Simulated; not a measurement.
**RbTe4: one candidate of a structure search**

Where does this trial cell of RbTe4 go when cell and atoms are let free?

Method: DFT PBE+D3(BJ), scalar-relativistic, plane waves, PAW.

### Step 1. Starting point

Symmetry: P4/mmm, No. 123, tetragonal system. Conventional cell: a = 4.435 Å, b = 4.435 Å, c = 8.715 Å, α = 90.00°, β = 90.00°, γ = 90.00°. Around Rb (site symmetry 4/mmm) lie 8 Te at 3.24 Å. Te (site symmetry 2mm) has 4 Te at 3.14 Å and 2 Rb at 3.24 Å as nearest neighbours.

As a file:

```cif
data_structure
_symmetry_space_group_name_H-M 'P4/mmm'
_symmetry_Int_Tables_number 123
_cell_length_a 4.4347
_cell_length_b 4.4347
_cell_length_c 8.7148
_cell_angle_alpha 90.000
_cell_angle_beta 90.000
_cell_angle_gamma 90.000
_cell_volume 171.39
loop_
_atom_site_label
_atom_site_type_symbol
_atom_site_symmetry_multiplicity
_atom_site_Wyckoff_symbol
_atom_site_fract_x
_atom_site_fract_y
_atom_site_fract_z
_atom_site_occupancy
Rb1 Rb 1 c 0.50000 0.50000 0.00000 1
Te1 Te 4 i 0.50000 0.00000 0.72892 1
```

The cell is invented: Rb between sheets of the Te type, stage 2 (P4/mmm, No. 123). Lengths come from tabulated atomic sizes and are only a guess.

### Step 2. Probe: one point on a coarse mesh

input.yaml reads:

```yaml
crystal:
  lattice:
    - [4.43474321, 0.0, 0.0]
    - [0.0, 4.43474321, 0.0]
    - [0.0, 0.0, 8.71477011]
  atoms:
    - { symbol: Rb, position: [0.5, 0.5, 0.0] }
    - { symbol: Te, position: [0.5, 0.0, 0.7289217] }
    - { symbol: Te, position: [0.0, 0.5, 0.7289217] }
    - { symbol: Te, position: [0.5, 0.0, 0.2710783] }
    - { symbol: Te, position: [0.0, 0.5, 0.2710783] }
basis:
  ecutwfc: 420
kpoints:
  mp_grid: { grid: [4, 4, 2] }
hamiltonian:
  xc: pbe
  dispersion: d3bj
scf:
  occupations: { method: gaussian, width: 0.1 }
  lower_state_search: "off"
output:
  forces: true
  stress: true
  eigenvalues: true
```

The run is started by

```bash
$ dft run input.yaml --threads 1 --pin off --max-ram 2048MiB --backend cpu --events-out ev --progress --plain --runs-dir out
```

What it wrote, cut to the lines that bear on the results:

```text
Warning: RAYON_NUM_THREADS=1 ignored (pool sized by the plan → 1); use --threads N
[...]
Pseudopotentials: kind: paw
Pseudopotential: Rb, paw, valence charge 9, recommended cutoff 420 eV (normal), Rb.paw
Pseudopotential: Te, paw, valence charge 16, recommended cutoff 420 eV (normal), Te.paw
Functional definition: PBE
[...]
Crystal: 5 atoms, lattice volume = 171.393 Å³
Basis set: ecut = 420 eV, 3389 PW (Γ), exchange–correlation on 60×60×120 points (8 copies of the dense FFT grid, shifted against one another)
Bands: 44, of which v1, the nominal top of the filled ones, is band 37 counted from 1 (36 counted from 0)
Symmetry: 16 space group operations
Space group: P4/mmm (ITA 123), of the structure as read, at distance tolerance 5.6e-5 Å
k-points: 12 of 32
[...]
SCF iter   1: F=—  HF=-31189.222203 eV  |F-HF|=—  |Δ(HF+E_count)|=         —  Δρ=2.63e-3  dr2=2.05e-2  ethr=1.77e-3  ⟨swp⟩=12.1  Hψ=2444  notcnv=0
[...]
SCF iter   6: F=-31189.216749 eV  HF=-31189.216749 eV  |F-HF|=1.99e-8  |Δ(HF+E_count)|=   1.17e-6  Δρ=4.39e-6  dr2=3.22e-8  ethr=1.37e-10  ⟨swp⟩=12.6  Hψ=2630  notcnv=0
[...]
SCF converged after 6 iterations
Free energy (F): -31189.216749 eV
[...]
E sigma→0 (E₀):  -31189.210877 eV
Entropy (-TS):   -0.011743 eV (-2.349 meV/atom)
Fermi energy:    7.701809 eV
[...]
--- Forces (eV/Å), atoms counted from 1 ---
  atom   1  Rb    -0.00000000    -0.00000000     0.00000000
  atom   2  Te    -0.00000000     0.00000000    -1.15317845
  atom   3  Te     0.00000000     0.00000000    -1.15317845
  atom   4  Te     0.00000000     0.00000000     1.15317845
  atom   5  Te     0.00000000     0.00000000     1.15317845
[...]
--- Stress (GPa, compression-positive) ---
        0.991675       0.000000       0.000000
        0.000000       0.991675       0.000000
        0.000000       0.000000       7.885269
  P = ⅓ Tr σ = 3.2895 GPa (32.895 kbar)
--- Band table (eV; the first three rows and the last of 12) ---
[...]
```

Run time: 6 s. Hardware: 1 thread of AMD EPYC 7R13 (Zen 3), shared host; peak memory 0.43 GiB.

From the probe: pressure 3.3 GPa, largest force 1.15 eV/Å, gap on this mesh none (metal). A guess like this is first relaxed loosely on the coarse mesh.

### Step 3. A loose first relaxation

Changes to input.yaml since step 2:

```diff
@@ -25 +25,6 @@
   eigenvalues: true
+relax:
+  adjacent_minimum: "off"
+  f_tol: 0.04
+  max_steps: 70
+  cell: { stress_tol: 0.4 }
```

The run is started by

```bash
$ dft run input.yaml --threads 1 --pin off --max-ram 2048MiB --backend cpu --events-out ev --progress --plain --runs-dir out
```

What it wrote:

```text
Warning: RAYON_NUM_THREADS=1 ignored (pool sized by the plan → 1); use --threads N
Engine: dft, x86_64-unknown-linux-gnu
[... 4 set-up lines as earlier in the session ...]
  parameter kappa = 0.804
  parameter beta = 0.06672455060314922
  exchange = pbe_x(kappa = kappa, mu = beta*pi^2/3)
  correlation = pbe_c(beta = beta)
Crystal: 5 atoms, lattice volume = 171.393 Å³
Basis set: ecut = 420 eV, 3389 PW (Γ), exchange–correlation on 60×60×120 points (8 copies of the dense FFT grid, shifted against one another)
Bands: 44, of which v1, the nominal top of the filled ones, is band 37 counted from 1 (36 counted from 0)
[... 2 set-up lines as earlier in the session ...]
k-points: 12 of 32
Non-local potential: Rb, projectors of the file, l = 0: 3, l = 1: 2, l = 2: 2
Non-local potential: Te, projectors of the file, l = 0: 2, l = 1: 2, l = 2: 2, l = 3: 2
PAW form: soft (Blöchl's): semilocal exchange-correlation on the pseudo side does not see the compensation charge
PAW one-centre angular grid: Rb, 110 points (default); XC on 64 Gauss nodes
PAW one-centre angular grid: Te, 590 points (default); XC on 64 Gauss nodes
Initial density: superposition of atomic densities (neutral atoms: chi_scale 0, normalization atom), corrected by the library's trained network
Initial wavefunctions: pseudopotential atomic-orbital guess
Functional: x = pbe(κ = 0.804, μ = 0.2195149727645171), c = pbe(β = 0.06672455060314922)
SCF iter   1: F=—  HF=-31189.222203 eV  |F-HF|=—  |Δ(HF+E_count)|=         —  Δρ=2.63e-3  dr2=2.05e-2  ethr=1.77e-3  ⟨swp⟩=12.1  Hψ=2444  notcnv=0
preconditioner: auto → LDOS  [insulator: Δε(μ)=0.145 eV  Ē_g=9.567 eV  σ=0.100 eV  W_gap=0.64  n_scr=38 (ndim 8)  ℏωp=15.8 eV  f_vac=0.086  D(μ)=2.50/eV (n_scr^D=16)  ε∞_Penn≈3.7  β→1.0]
SCF iter   2: F=—  HF=-31189.218241 eV  |F-HF|=—  |Δ(HF+E_count)|=   3.96e-3  Δρ=1.43e-3  dr2=5.75e-3  ethr=2.80e-5  ⟨swp⟩=2.7  Hψ=1142  notcnv=0  defer=19
SCF iter   3: F=—  HF=-31189.216897 eV  |F-HF|=—  |Δ(HF+E_count)|=   1.34e-3  Δρ=4.30e-4  dr2=6.19e-4  ethr=7.87e-6  ⟨swp⟩=2.0  Hψ=942  notcnv=0  defer=19
SCF iter   4: F=—  HF=-31189.216817 eV  |F-HF|=—  |Δ(HF+E_count)|=   7.98e-5  Δρ=8.52e-5  dr2=1.38e-5  ethr=8.48e-7  ⟨swp⟩=2.0  Hψ=846  notcnv=0  defer=19
SCF iter   5: F=—  HF=-31189.216748 eV  |F-HF|=—  |Δ(HF+E_count)|=   6.96e-5  Δρ=2.05e-5  dr2=8.28e-7  ethr=1.90e-8  ⟨swp⟩=3.0  Hψ=1036  notcnv=0  defer=19
SCF iter   6: F=-31189.216749 eV  HF=-31189.216749 eV  |F-HF|=1.99e-8  |Δ(HF+E_count)|=   1.17e-6  Δρ=4.39e-6  dr2=3.22e-8  ethr=1.37e-10  ⟨swp⟩=12.6  Hψ=2630  notcnv=0
SCF 1 converged in 6 iterations: F = -31189.216749 eV  dr2 = 3.22e-8
relax step   1: F+E_penalty+E_count = -31189.21674884 eV  Δ(F+E_penalty+E_count) = +0.000e0 eV  max|allowed force component| = 1.153e0 eV/Å  Δτ_max = 0.0000 Å  P = +3.290 GPa  Ω = 171.393 Å³  (6 SCF iters, dr2 threshold 1.00e-7 eV, accepted)
Crystal: 5 atoms, lattice volume = 177.260 Å³
Basis set: ecut = 420 eV, 3487 PW (Γ), exchange–correlation on 60×60×120 points (8 copies of the dense FFT grid, shifted against one another)
Initial density: handed on by an earlier stage of this run
Initial wavefunctions: those handed on with the density
iter 1 solved again at ethr=2.12e-4 eV; its pass at ethr=3.10e-3 eV (dr2=1.55e-1 eV) is discarded
SCF iter   1: F=—  HF=-31190.160386 eV  |F-HF|=—  |Δ(HF+E_count)|=         —  Δρ=7.86e-3  dr2=1.56e-1  ethr=2.12e-4  ⟨swp⟩=1.0  Hψ=2967  notcnv=0
preconditioner: auto → LDOS  [insulator: Δε(μ)=0.363 eV  Ē_g=9.503 eV  σ=0.100 eV  W_gap=0.71  n_scr=38 (ndim 8)  ℏωp=15.5 eV  f_vac=0.081  D(μ)=2.38/eV (n_scr^D=8)  ε∞_Penn≈3.7  β→1.0]
SCF iter   2: F=—  HF=-31190.169528 eV  |F-HF|=—  |Δ(HF+E_count)|=   9.14e-3  Δρ=7.69e-3  dr2=2.29e-1  ethr=2.12e-4  ⟨swp⟩=3.1  Hψ=1240  notcnv=0  defer=1
SCF iter   3: F=—  HF=-31190.113918 eV  |F-HF|=—  |Δ(HF+E_count)|=   5.56e-2  Δρ=1.04e-3  dr2=3.07e-3  ethr=2.12e-4  ⟨swp⟩=2.9  Hψ=1102  notcnv=0  defer=1
SCF iter   4: F=—  HF=-31190.113946 eV  |F-HF|=—  |Δ(HF+E_count)|=   2.75e-5  Δρ=2.06e-4  dr2=1.83e-4  ethr=4.21e-6  ⟨swp⟩=2.9  Hψ=953  notcnv=0  defer=1
SCF iter   5: F=—  HF=-31190.113917 eV  |F-HF|=—  |Δ(HF+E_count)|=   2.84e-5  Δρ=5.11e-5  dr2=5.95e-6  ethr=2.50e-7  ⟨swp⟩=2.8  Hψ=977  notcnv=0  defer=1
SCF iter   6: F=-31190.113918 eV  HF=-31190.113918 eV  |F-HF|=1.85e-7  |Δ(HF+E_count)|=   4.55e-7  Δρ=1.12e-5  dr2=1.58e-7  ethr=6.85e-10  ⟨swp⟩=10.1  Hψ=2756  notcnv=0
SCF 2 converged in 6 iterations: F = -31190.113918 eV  dr2 = 1.58e-7
relax step   2: F+E_penalty+E_count = -31190.11391788 eV  Δ(F+E_penalty+E_count) = -8.972e-1 eV  max|allowed force component| = 5.337e-1 eV/Å  Δτ_max = 0.1949 Å  P = +0.876 GPa  Ω = 177.260 Å³  energy of the carried Pulay correction = -6.837e-4 eV  (6 SCF iters, dr2 threshold 5.00e-7 eV, accepted)
Crystal: 5 atoms, lattice volume = 175.942 Å³
Basis set: ecut = 420 eV, 3431 PW (Γ), exchange–correlation on 60×60×120 points (8 copies of the dense FFT grid, shifted against one another)
iter 1 solved again at ethr=3.05e-4 eV; its pass at ethr=3.10e-3 eV (dr2=2.23e-1 eV) is discarded
SCF iter   1: F=—  HF=-31190.448790 eV  |F-HF|=—  |Δ(HF+E_count)|=         —  Δρ=8.16e-3  dr2=2.26e-1  ethr=3.05e-4  ⟨swp⟩=1.1  Hψ=2739  notcnv=0
preconditioner: auto → LDOS  [insulator: Δε(μ)=0.295 eV  Ē_g=9.671 eV  σ=0.100 eV  W_gap=0.58  n_scr=38 (ndim 8)  ℏωp=15.6 eV  f_vac=0.093  D(μ)=1.90/eV (n_scr^D=4)  ε∞_Penn≈3.6  β→1.0]
SCF iter   2: F=—  HF=-31190.477011 eV  |F-HF|=—  |Δ(HF+E_count)|=   2.82e-2  Δρ=9.18e-3  dr2=3.78e-1  ethr=3.05e-4  ⟨swp⟩=3.0  Hψ=1221  notcnv=0
SCF iter   3: F=—  HF=-31190.390023 eV  |F-HF|=—  |Δ(HF+E_count)|=   8.70e-2  Δρ=9.47e-4  dr2=3.13e-3  ethr=3.05e-4  ⟨swp⟩=3.0  Hψ=1112  notcnv=0
SCF iter   4: F=—  HF=-31190.390226 eV  |F-HF|=—  |Δ(HF+E_count)|=   2.02e-4  Δρ=1.92e-4  dr2=1.43e-4  ethr=4.29e-6  ⟨swp⟩=2.0  Hψ=617  notcnv=0
SCF iter   5: F=—  HF=-31190.390127 eV  |F-HF|=—  |Δ(HF+E_count)|=   9.88e-5  Δρ=4.15e-5  dr2=3.11e-6  ethr=1.95e-7  ⟨swp⟩=3.0  Hψ=1037  notcnv=0
SCF iter   6: F=-31190.390129 eV  HF=-31190.390129 eV  |F-HF|=3.47e-8  |Δ(HF+E_count)|=   1.87e-6  Δρ=1.03e-5  dr2=1.87e-7  ethr=6.85e-10  ⟨swp⟩=9.1  Hψ=2655  notcnv=0
SCF 3 converged in 6 iterations: F = -31190.390129 eV  dr2 = 1.87e-7
relax step   3: F+E_penalty+E_count = -31190.39012893 eV  Δ(F+E_penalty+E_count) = -2.762e-1 eV  max|allowed force component| = 1.486e-1 eV/Å  Δτ_max = 0.1950 Å  P = +2.039 GPa  Ω = 175.942 Å³  energy of the carried Pulay correction = -5.321e-4 eV  (6 SCF iters, dr2 threshold 5.00e-7 eV, accepted)
Crystal: 5 atoms, lattice volume = 183.750 Å³
Basis set: ecut = 420 eV, 3609 PW (Γ), exchange–correlation on 60×60×120 points (8 copies of the dense FFT grid, shifted against one another)
iter 1 solved again at ethr=1.18e-4 eV; its pass at ethr=3.10e-3 eV (dr2=8.63e-2 eV) is discarded
SCF iter   1: F=—  HF=-31190.468403 eV  |F-HF|=—  |Δ(HF+E_count)|=         —  Δρ=2.61e-3  dr2=8.89e-2  ethr=1.18e-4  ⟨swp⟩=1.1  Hψ=2465  notcnv=0
preconditioner: auto → LDOS  [insulator: Δε(μ)=0.205 eV  Ē_g=9.550 eV  σ=0.100 eV  W_gap=0.64  n_scr=38 (ndim 8)  ℏωp=15.3 eV  f_vac=0.108  D(μ)=2.27/eV (n_scr^D=8)  ε∞_Penn≈3.6  β→1.0]
SCF iter   2: F=—  HF=-31190.465860 eV  |F-HF|=—  |Δ(HF+E_count)|=   2.54e-3  Δρ=3.70e-3  dr2=7.49e-2  ethr=1.18e-4  ⟨swp⟩=3.0  Hψ=1157  notcnv=0
SCF iter   3: F=—  HF=-31190.450996 eV  |F-HF|=—  |Δ(HF+E_count)|=   1.49e-2  Δρ=4.90e-4  dr2=7.72e-4  ethr=1.03e-4  ⟨swp⟩=3.0  Hψ=1025  notcnv=0
SCF iter   4: F=—  HF=-31190.451113 eV  |F-HF|=—  |Δ(HF+E_count)|=   1.16e-4  Δρ=6.96e-5  dr2=8.24e-6  ethr=1.06e-6  ⟨swp⟩=3.0  Hψ=1073  notcnv=0
SCF iter   5: F=—  HF=-31190.451041 eV  |F-HF|=—  |Δ(HF+E_count)|=   7.14e-5  Δρ=1.19e-5  dr2=2.67e-7  ethr=6.85e-10  ⟨swp⟩=10.0  Hψ=2480  notcnv=0
SCF iter   6: F=-31190.451042 eV  HF=-31190.451042 eV  |F-HF|=1.07e-9  |Δ(HF+E_count)|=   4.36e-7  Δρ=3.33e-6  dr2=2.35e-8  ethr=3.66e-10  ⟨swp⟩=3.4  Hψ=1936  notcnv=0
SCF 4 converged in 6 iterations: F = -31190.451042 eV  dr2 = 2.35e-8
relax step   4: F+E_penalty+E_count = -31190.45104161 eV  Δ(F+E_penalty+E_count) = -6.091e-2 eV  max|allowed force component| = 3.713e-2 eV/Å  Δτ_max = 0.0392 Å  P = +0.241 GPa  Ω = 183.750 Å³  energy of the carried Pulay correction = -1.414e-3 eV  (6 SCF iters, dr2 threshold 5.00e-7 eV, accepted)
Basis set: ecut = 420 eV, 3609 PW (Γ), exchange–correlation on 60×60×144 points (8 copies of the dense FFT grid, shifted against one another)
Initial wavefunctions: pseudopotential atomic-orbital guess (no wavefunctions were taken with the density)
iter 1 solved again at ethr=3.18e-7 eV; its pass at ethr=3.10e-3 eV (dr2=2.32e-4 eV) is discarded
SCF iter   1: F=—  HF=-31190.447372 eV  |F-HF|=—  |Δ(HF+E_count)|=         —  Δρ=2.92e-4  dr2=4.93e-6  ethr=3.18e-7  ⟨swp⟩=4.0  Hψ=3654  notcnv=0
preconditioner: auto → LDOS  [insulator: Δε(μ)=0.183 eV  Ē_g=9.547 eV  σ=0.100 eV  W_gap=0.62  n_scr=38 (ndim 8)  ℏωp=15.3 eV  f_vac=0.106  D(μ)=2.31/eV (n_scr^D=8)  ε∞_Penn≈3.6  β→1.0]
SCF iter   2: F=—  HF=-31190.452946 eV  |F-HF|=—  |Δ(HF+E_count)|=   5.57e-3  Δρ=1.43e-5  dr2=5.54e-7  ethr=6.76e-9  ⟨swp⟩=2.6  Hψ=980  notcnv=0
SCF iter   3: F=—  HF=-31190.452946 eV  |F-HF|=—  |Δ(HF+E_count)|=   3.08e-7  Δρ=4.39e-6  dr2=4.49e-8  ethr=7.59e-10  ⟨swp⟩=2.0  Hψ=969  notcnv=0
SCF iter   4: F=—  HF=-31190.452946 eV  |F-HF|=—  |Δ(HF+E_count)|=   2.46e-7  Δρ=1.58e-6  dr2=4.11e-9  ethr=6.15e-11  ⟨swp⟩=2.0  Hψ=969  notcnv=0
SCF iter   5: F=-31190.452946 eV  HF=-31190.452946 eV  |F-HF|=8.00e-11  |Δ(HF+E_count)|=   2.10e-9  Δρ=3.22e-7  dr2=4.10e-10  ethr=4.38e-12  ⟨swp⟩=7.8  Hψ=2230  notcnv=0
SCF 5 converged in 5 iterations: F = -31190.452946 eV  dr2 = 4.10e-10
relax step   5: F+E_penalty+E_count = -31190.45294608 eV  Δ(F+E_penalty+E_count) = -1.904e-3 eV  max|allowed force component| = 3.713e-2 eV/Å  Δτ_max = 0.0000 Å  P = +0.252 GPa  Ω = 183.750 Å³  stress off target by 3.94e-1 GPa  SCF on the basis re-selected at this cell (its energy is not comparable with the rows above)  (5 SCF iters)
basis re-selected at this cell: Δ(F+E_penalty+E_count) = -1.904e-3 eV, ΔP = +0.011 GPa vs the last step (what re-selecting the basis moved, of the pressure what is left beyond the Pulay correction that the steps carried, after the strain that the cell walked since its last selection, with what the two solves' SCF thresholds leave and, on support functions, any second-order correction that the steps lacked; it is no measure of the basis error at this ecutwfc). The dense FFT grid was sized anew with the basis: this SCF ran on 30×30×72 points, the steps before it on 30×30×60, so part of this shift can come from that change (see relax.cell in the input reference). This SCF's stress stands 3.94e-1 GPa from its target on what of the cell is left free (relax.cell.stress_tol is 4.00e-1 GPa) and its largest allowed force component is 3.71e-2 eV/Å (relax.f_tol is 4.00e-2 eV/Å): within both
SCF converged after 5 iterations
Free energy (F): -31190.452946 eV
Harris-Foulkes:  -31190.452946 eV  (|F-HF|=8.00e-11)
Internal energy: -31190.441386 eV  (E = F + TS)
E sigma→0 (E₀):  -31190.447166 eV
Entropy (-TS):   -0.011560 eV (-2.312 meV/atom)
Fermi energy:    7.530936 eV
--- Per-component energies (eV) ---
  E_band       = -1183.725811
  E_kinetic    = 915.224386
  E_local      = -6977.676523  (includes V_loc(G=0)·N_el)
  E_nonlocal   = -1068.354963
  E_hartree    = 4027.986654
  E_xc         = -628.382727
  E_vxc        = -554.116567  (∫ρ·V_xc dr)
  E_paw        = -21266.041655  (= ΣΔE_a)
  E_vpaw       = -1554.776722  (= ΣTr[D̂ρ^β])
  E_aug_tail   = -0.000743  (compensation charges beyond the density's cutoff)
  E_ewald      = -6191.379905
  E_disp       = -1.815910  (pairwise vdW)
  E_smearing   = -0.011560  (= −TS)
  E_closure    = 0.000000  (closes the sum)
  Σ components = -31190.452946   (vs F -31190.452946, Δ=0.00e0)
--- Forces (eV/Å), atoms counted from 1 ---
  atom   1  Rb     0.00000000     0.00000000     0.00000000
  atom   2  Te     0.00000000     0.00000000    -0.03712618
  atom   3  Te     0.00000000     0.00000000    -0.03712618
  atom   4  Te     0.00000000     0.00000000     0.03712618
  atom   5  Te     0.00000000     0.00000000     0.03712618
  max |Σ_I F_I| component: 1.39e-17 eV/Å
--- Stress (GPa, compression-positive) ---
        0.180930       0.000000       0.000000
        0.000000       0.180930       0.000000
        0.000000       0.000000       0.393975
  P = ⅓ Tr σ = 0.2519 GPa (2.519 kbar)
--- Band table (eV; the first three rows and the last of 12) ---
  k-point 0: bands = ["-29.5606", "-29.5604", "-29.5232", "-29.5230", "-29.4755", "-29.4754", "-29.4294", "-29.4293", "-29.3773", "-29.3773", "-29.3756", "-29.3756", "-29.3554", "-29.3554", "-29.3540", "-29.3540", "-29.3500", "-29.3436", "-29.3023", "-29.2957", "-19.9176", "-5.5238", "-5.3446", "-3.9961", "-3.9961", "-3.8228", "-1.1766", "-0.7923", "3.0383", "3.6887", "3.6887", "3.9552", "3.9552", "5.3175", "6.8498", "8.7582", "8.9353", "9.9937", "9.9937", "10.2424", "10.2424", "10.2532", "10.9611", "12.1548"]
  k-point 1: bands = ["-29.5606", "-29.5604", "-29.5232", "-29.5230", "-29.4755", "-29.4754", "-29.4294", "-29.4293", "-29.3774", "-29.3774", "-29.3756", "-29.3756", "-29.3554", "-29.3554", "-29.3540", "-29.3540", "-29.3500", "-29.3436", "-29.3023", "-29.2957", "-19.9176", "-5.6429", "-5.1682", "-3.9961", "-3.9961", "-3.8999", "-1.1702", "-0.8007", "3.3857", "3.6544", "3.6544", "3.9952", "3.9952", "4.6988", "7.0307", "8.3571", "9.6514", "9.9622", "9.9622", "10.2787", "10.2787", "10.3755", "10.9506", "12.5587"]
  k-point 2: bands = ["-29.5417", "-29.5415", "-29.5158", "-29.5156", "-29.4821", "-29.4820", "-29.4490", "-29.4489", "-29.3743", "-29.3741", "-29.3726", "-29.3725", "-29.3588", "-29.3586", "-29.3573", "-29.3572", "-29.3428", "-29.3364", "-29.3091", "-29.3025", "-19.9128", "-5.1186", "-4.9618", "-4.0989", "-3.9867", "-3.7872", "-2.1917", "-1.8377", "3.4864", "4.2189", "4.4627", "4.4903", "4.8247", "5.6440", "6.1595", "7.9413", "8.1233", "8.3567", "8.4111", "8.7484", "9.5986", "11.7484", "12.1706", "12.5170"]
  k-point 11: bands = ["-29.5038", "-29.5038", "-29.5035", "-29.5035", "-29.4976", "-29.4976", "-29.4975", "-29.4975", "-29.3799", "-29.3795", "-29.3781", "-29.3777", "-29.3537", "-29.3534", "-29.3523", "-29.3521", "-29.3176", "-29.3176", "-29.3113", "-29.3113", "-19.8986", "-4.2497", "-4.2497", "-4.0229", "-3.4085", "-3.4085", "-2.9536", "-2.9536", "1.9465", "1.9748", "2.1609", "2.2821", "5.0747", "5.0747", "6.9586", "6.9586", "10.0517", "10.8067", "11.1482", "11.6212", "11.6853", "11.8390", "11.8518", "11.9515"]
--- Relaxed structure (4 steps of the walk, 4 accepted, 1 SCFs on fresh bases) ---
  F+E_penalty+E_count = -31190.45294608 eV   max|allowed force component| = 3.713e-2 eV/Å   (the final SCF, on the basis selected at the relaxed cell)
  cell:  # Å, volume = 183.7499 Å³
    - [4.375728097144106, -5.766017207458804e-34, 0.0]
    - [-5.766017207458804e-34, 4.375728097144106, 0.0]
    - [0.0, 0.0, 9.596802691348469]
  atoms:
    - { symbol: Rb, position: [0.5, 0.5, -6.369778035516972e-19] }
    - { symbol: Te, position: [0.5, 7.464224950953906e-37, 0.6886866169981165] }
    - { symbol: Te, position: [1.6285581711172262e-35, 0.5, 0.6886866169981165] }
    - { symbol: Te, position: [0.5, -1.14677637882838e-35, 0.31131338300188344] }
    - { symbol: Te, position: [8.142790855586131e-36, 0.5, 0.31131338300188355] }
```

Wall time 32 s (1 thread of AMD EPYC 7R13 (Zen 3), shared host); peak memory 0.46 GiB.

Step by step:

```csv
step,E - E(step 1) (eV/cell),largest force component (eV/Å),pressure (GPa),volume (Å³)
1,0.0000,1.1532,3.29,171.39
2,-0.8972,0.5337,0.88,177.26
3,-1.1734,0.1486,2.04,175.94
4,-1.2343,0.0371,0.24,183.75
5,-1.2362,0.0371,0.25,183.75
```

Step 1 is the start. Step 5 repeats the geometry before it on a plane-wave basis chosen anew for that cell, so its energy need not be comparable with the rows above.

|  | before | after | change |
| --- | --- | --- | --- |
| a (Å) | 4.435 | 4.376 | -1.3 % |
| b (Å) | 4.435 | 4.376 | -1.3 % |
| c (Å) | 8.715 | 9.597 | +10.1 % |
| volume (Å³/atom) | 34.28 | 36.75 | +7.2 % |
| shortest distance (Å) | 3.136 | 3.094 | -1.3 % |
| space group (0.01 Å) | P4/mmm | P4/mmm | same |

Forces and stress were held to the start's 16 operations: a distortion of lower symmetry was not tested.

(Continued in part 2 of 2.)
